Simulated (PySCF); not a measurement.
**C2H3FSn (SMILES C#[C][SnH2][F]) at 3 levels**

Wanted: a comparison of 3 runs (HF/STO-3G, PBE/def2-SVP, r2SCAN/def2-TZVP) of C2H3FSn. The job is set up through a Python script.

The calculation is run with PySCF 2.14.0.

## Step 1: The system as given

C2H3FSn: 7 atoms, total charge 0, spin state singlet. As SMILES, `C#[C][SnH2][F]`. The shape is that of a PBE0-D4/def2-TZVP optimisation.

Bond lengths: C1–C2 1.206 Å, C2–Sn3 2.069 Å, Sn3–F4 1.920 Å, C1–H5 1.067 Å, Sn3–H6 1.696 Å, Sn3–H7 1.696 Å. Angles: C1–C2–Sn3 178.5°, C2–Sn3–F4 105.1°, C2–C1–H5 179.4°, C2–Sn3–H6 111.6°, C2–Sn3–H7 111.6°, F4–Sn3–H6 105.3°, F4–Sn3–H7 105.3°, H6–Sn3–H7 116.8°.

## Step 2: Energy and gradient at HF/STO-3G (run 1)

The input, job.py:

```python
import pyscf.grad
from pyscf import gto, scf

mol = gto.Mole()
mol.atom = '''
C      1.022153    -3.896048     0.585059
C      0.493030    -1.700376     0.282136
Sn    -0.342040     2.092872    -0.171587
F     -3.068915     2.179988    -2.563225
H      1.475498    -5.843222     0.839794
H     -1.531623     3.367681     2.516926
H      2.067738     3.670604    -1.575654
'''
mol.max_memory = 1860
mol.unit = 'bohr'
mol.verbose = 3
mol.basis = 'sto-3g'
mol.build()

calc0 = scf.RHF(mol)
calc0.conv_tol = 1e-10
calc0.kernel()
if not calc0.converged:
    calc0 = calc0.newton().run(calc0.mo_coeff, calc0.mo_occ)

e_final = calc0.e_tot
print(f'total energy: {e_final:.8f} hartree')
grad = calc0.Gradients().kernel()
calc0.analyze()
```

Run with:

```
$ OMP_NUM_THREADS=1 python job.py
```

Output:

```text
converged SCF energy = -6137.82492319667
total energy: -6137.82492320 hartree
--------------- RHF gradients ---------------
         x                y                z
0 C     0.0202607125    -0.0799985215     0.0118977963
1 C    -0.0192130981     0.0625749136    -0.0122670829
2 Sn     0.0071920967    -0.0031751833     0.0060657011
3 F    -0.0096561978     0.0006937409    -0.0084377494
4 H    -0.0000883060     0.0001525708    -0.0000643860
5 H    -0.0133568320     0.0086919062     0.0174472581
6 H     0.0148616247     0.0110605732    -0.0146415371
----------------------------------------------
**** MO energy ****
MO #1   energy= -1029.93843118392  occ= 2
MO #2   energy= -153.56906430183   occ= 2
MO #3   energy= -145.398949448065  occ= 2
MO #4   energy= -145.39871562457   occ= 2
MO #5   energy= -145.398590037352  occ= 2
MO #6   energy= -29.6430418495895  occ= 2
MO #7   energy= -26.6257615271121  occ= 2
MO #8   energy= -26.6251934157054  occ= 2
MO #9   energy= -26.6247456846406  occ= 2
MO #10  energy= -25.7694096367847  occ= 2
MO #11  energy= -18.2280338197945  occ= 2
MO #12  energy= -18.2277264690039  occ= 2
MO #13  energy= -18.2276563758423  occ= 2
MO #14  energy= -18.2266498947517  occ= 2
MO #15  energy= -18.2265762754636  occ= 2
MO #16  energy= -10.9631839368222  occ= 2
MO #17  energy= -10.9224194962441  occ= 2
MO #18  energy= -4.84748177142034  occ= 2
MO #19  energy= -3.60129732648259  occ= 2
MO #20  energy= -3.59944998487123  occ= 2
MO #21  energy= -3.59824818017971  occ= 2
MO #22  energy= -1.37174217236307  occ= 2
MO #23  energy= -0.938444825245856 occ= 2
MO #24  energy= -0.92621686090092  occ= 2
MO #25  energy= -0.923838078304197 occ= 2
MO #26  energy= -0.920224935139871 occ= 2
MO #27  energy= -0.919928696164108 occ= 2
MO #28  energy= -0.914079077487702 occ= 2
MO #29  energy= -0.65913733286127  occ= 2
MO #30  energy= -0.570719664365137 occ= 2
MO #31  energy= -0.452247263228537 occ= 2
MO #32  energy= -0.445614154503628 occ= 2
MO #33  energy= -0.386739625971844 occ= 2
MO #34  energy= -0.374548036507324 occ= 2
MO #35  energy= -0.369029080009489 occ= 2
MO #36  energy= -0.318729358033909 occ= 2
MO #37  energy= -0.318283084581558 occ= 2
MO #38  energy= 0.331493080404231  occ= 0
MO #39  energy= 0.3749292448502    occ= 0
MO #40  energy= 0.407558379279146  occ= 0
MO #41  energy= 0.434968006654723  occ= 0
MO #42  energy= 0.490783793495842  occ= 0
MO #43  energy= 0.559216761044954  occ= 0
MO #44  energy= 0.662727882831617  occ= 0
MO #45  energy= 1.41712428032681   occ= 0
 ** Mulliken atomic charges  **
charge of    0C =     -0.10111
charge of    1C =     -0.24702
charge of    2Sn =      0.88392
charge of    3F =     -0.29861
charge of    4H =      0.06698
charge of    5H =     -0.15208
charge of    6H =     -0.15208
Dipole moment(X, Y, Z, Debye):  1.12165,  0.75306,  1.04195
```

It took 6.6 s on 1 thread of Intel Xeon at 2.70GHz, shared host; peak memory 0.12 GiB.

## Step 3: Energy and gradient at PBE/def2-SVP (core potential) (run 2)

The input, start.xyz:

```xyz
7

C      0.540900    -2.061700     0.309600
C      0.260900    -0.899800     0.149300
Sn    -0.181000     1.107500    -0.090800
F     -1.624000     1.153600    -1.356400
H      0.780800    -3.092100     0.444400
H     -0.810500     1.782100     1.331900
H      1.094200     1.942400    -0.833800
```

The input, run.py:

```python
# C#[C][SnH2][F]
from pyscf import gto, dft

system = gto.M(
    atom='start.xyz',
    basis='def2-svp',
    max_memory=1860,
    verbose=4,
    ecp={'Sn': 'def2-svp'},
    spin=0,
)

mf = dft.RKS(system, xc='pbe')
mf.conv_tol = 1e-10
mf.grids.level = 5
mf.kernel()
if not mf.converged:
    mf = mf.newton().run(mf.mo_coeff, mf.mo_occ)

e_tot = mf.e_tot
print('Final energy', e_tot)
grad = mf.nuc_grad_method().kernel()
dip = mf.dip_moment()
pop, q = mf.mulliken_pop()
```

Run with:

```
$ OMP_NUM_THREADS=1 python run.py
```

Output:

```text
PySCF version 2.14.0

[... 86 lines left out ...]
converged SCF energy = -391.738745688583
Final energy -391.73874568858304
[... 14 lines left out ...]
Dipole moment(X, Y, Z, Debye):  1.87033, -0.17231,  1.63190
[... 91 lines left out ...]
charge of    6H =     -0.06966
```

Wall time 42 s (1 thread of Intel Xeon at 2.70GHz, shared host); peak memory 0.81 GiB.

## Step 4: Energy and forces at r2SCAN/def2-TZVP (core potential) (run 3)

The input, input.py:

```python
# C#[C][SnH2][F]
import pyscf.grad
from pyscf import gto, dft

mol = gto.M(
    atom='''
C        0.540900      -2.061700       0.309600
C        0.260900      -0.899800       0.149300
Sn      -0.181000       1.107500      -0.090800
F       -1.624000       1.153600      -1.356400
H        0.780800      -3.092100       0.444400
H       -0.810500       1.782100       1.331900
H        1.094200       1.942400      -0.833800
''',
    max_memory=1860,
    charge=0,
    ecp={'Sn': 'def2-svp'},
    verbose=4,
    basis='def2-tzvp',
)

calc0 = dft.RKS(mol, xc='r2scan')
calc0.grids.level = 5
calc0.conv_tol = 1e-10
calc0.kernel()
if not calc0.converged:
    calc0 = calc0.newton().run(calc0.mo_coeff, calc0.mo_occ)

etot = calc0.e_tot
print(f'total energy: {etot:.8f} hartree')
grad = calc0.Gradients().kernel()
calc0.analyze()
```

Run with:

```
$ OMP_NUM_THREADS=1 python input.py
```

Output:

```text
PySCF version 2.14.0

[... 112 lines left out ...]
MO #2   energy= -10.0539130550403  occ= 2
[... 19 lines left out ...]
MO #22  energy= -0.281276502254544 occ= 2
[... 19 lines left out ...]
MO #42  energy= 0.330063519910702  occ= 0
[... 19 lines left out ...]
MO #62  energy= 0.858633006753036  occ= 0
[... 19 lines left out ...]
MO #82  energy= 1.54790073297805   occ= 0
[... 19 lines left out ...]
MO #102 energy= 2.41136773416743   occ= 0
[... 19 lines left out ...]
MO #122 energy= 3.04615865631548   occ= 0
[... 19 lines left out ...]
MO #142 energy= 7.00840710802371   occ= 0
[... 20 lines left out ...]
WARN: Weak orthogonality for localized orbitals 4.938407777036586e-09
[... 172 lines left out ...]
Dipole moment(X, Y, Z, Debye):  2.02562, -0.20876,  1.76579
```

It took 2.1 min on 1 thread of Intel Xeon at 2.70GHz, shared host; peak memory 2 GiB.

## Step 5: All runs side by side

| run | level | core potential | integration grid | energy (Eh) | dipole moment (D) | HOMO energy (eV) | LUMO energy (eV) | wall time |
| --- | --- | --- | --- | --- | --- | --- | --- | --- |
| 1 | HF/STO-3G | – | – | -6137.824923 | 1.71 | -8.66 | 9.02 | 6.6 s |
| 2 | PBE/def2-SVP (core potential) | def2-svp | 5 | -391.738746 | 2.49 | -7.14 | -1.68 | 42 s |
| 3 | r2SCAN/def2-TZVP (core potential) | def2-svp | 5 | -392.166803 | 2.70 | -7.53 | -1.63 | 2.1 min |

## Step 6: Results

| quantity | value |
| --- | --- |
| run 3: total energy | -392.16680 Eh |
| run 3: dipole moment | 2.70 D |
| run 3: HOMO energy | -7.53 eV |
| run 3: LUMO energy | -1.63 eV |
| run 3: HOMO–LUMO gap | 5.90 eV |
| run 3: largest force on an atom | 0.373 eV/Å |

In words: The dipole moment (its size) runs from 1.71 D (HF/STO-3G) to 2.70 D (r2SCAN/def2-TZVP). The two ends differ in method and basis and core potential. The HOMO–LUMO gap runs from 5.46 eV (PBE/def2-SVP) to 17.68 eV (HF/STO-3G). Totals of different functionals can't be ranked against each other. Some runs of one species differ in core potentials or relativity; totals across that change don't compare. In run 1 the basis is minimal, so the values are rough. In run 1 relativity is left out where basis or elements ask for it. All runs together took 2.9 min, the longest 2.1 min.
